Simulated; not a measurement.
# C2H8AlNO: the cost of one run

Method: PBE0-D4, def2-SVP first, then def2-TZVP; program: unnamed code, Gaussian basis.

116 further runs of the same task are left out: 2 that didn't finish, 114 set aside as unsound or not needed. Runs told in other sessions of the task aren't counted.

## 1. Starting geometry

The guess: 13 atoms, charge 0, spin multiplicity 1.

Atoms are counted from 1 here; the program's logs count them from 0.

Bond lengths: Al1–N2 1.964 Å, Al1–O3 1.678 Å, Al1–C4 2.044 Å, Al1–H5 1.814 Å, Al1–C6 1.977 Å, N2–H5 1.225 Å, N2–H7 1.014 Å, N2–H8 1.012 Å, O3–C4 1.541 Å, C4–H9 1.096 Å, C4–H10 1.094 Å, C6–H11 1.093 Å, C6–H12 1.091 Å, C6–H13 1.092 Å. Angles: N2–Al1–O3 107.5°, N2–Al1–C4 86.2°, N2–Al1–H5 37.6°, N2–Al1–C6 115.8°, O3–Al1–C4 47.7°, O3–Al1–H5 85.7°, O3–Al1–C6 136.1°, C4–Al1–H5 50.1°, C4–Al1–C6 139.6°, H5–Al1–C6 134.5°, Al1–N2–H5 64.6°, Al1–N2–H7 122.0°, Al1–N2–H8 128.1°, H5–N2–H7 109.8°, H5–N2–H8 112.0°, H7–N2–H8 108.1°, Al1–O3–C4 78.7°, Al1–C4–O3 53.6° and more.

Geometry (Å):

```xyz
13
charge 0, multiplicity 1
Al   -0.1228    0.0780   -0.4557
N     1.6088   -0.2798    0.3987
O    -0.6960   -1.3780   -1.0613
C    -0.7736   -1.6316    0.4572
H     0.6629   -0.9241    0.8366
C    -0.6249    1.9835   -0.6167
H     2.2919   -0.9074   -0.0119
H     2.0703    0.2564    1.1230
H    -0.4014   -2.6513    0.6081
H    -1.8366   -1.6486    0.7163
H    -0.9091    2.2007   -1.6493
H    -1.4747    2.2599    0.0091
H     0.2051    2.6422   -0.3541
```

Distances that are to change: N2–H5 1.23 Å, Al1–C4 2.04 Å, Al1–N2 1.96 Å, C4–H5 1.65 Å.

## 2. Constrained relaxation of the guess

Input file hold/in.yaml:

```yaml
crystal:
  periodic: [false, false, false]
  atoms:
    - {symbol: Al, position_ang: [-0.122800, 0.078000, -0.455700]}
    - {symbol: N, position_ang: [1.608800, -0.279800, 0.398700]}
    - {symbol: O, position_ang: [-0.696000, -1.378000, -1.061300]}
    - {symbol: C, position_ang: [-0.773600, -1.631600, 0.457200]}
    - {symbol: H, position_ang: [0.662900, -0.924100, 0.836600]}
    - {symbol: C, position_ang: [-0.624900, 1.983500, -0.616700]}
    - {symbol: H, position_ang: [2.291900, -0.907400, -0.011900]}
    - {symbol: H, position_ang: [2.070300, 0.256400, 1.123000]}
    - {symbol: H, position_ang: [-0.401400, -2.651300, 0.608100]}
    - {symbol: H, position_ang: [-1.836600, -1.648600, 0.716300]}
    - {symbol: H, position_ang: [-0.909100, 2.200700, -1.649300]}
    - {symbol: H, position_ang: [-1.474700, 2.259900, 0.009100]}
    - {symbol: H, position_ang: [0.205100, 2.642200, -0.354100]}
basis:
  gaussian: {orbitals: def2-SVP}
hamiltonian: {xc: pbe0, dispersion: d4}
relax: {f_tol: 0.04, max_steps: 150, escape_saddle: false, constraints: [{distance: [1, 4]}, {distance: [0, 3]}, {distance: [0, 1]}, {distance: [3, 4]}]}
```

The run is started by

```
> dft run in.yaml --threads 8 --pin off --events-out ev --progress --plain --max-ram 19148MiB
```

**Question.** How long does this run take on 8 threads of Oxide Virtual Turin-like, shared host?

About 28 s.
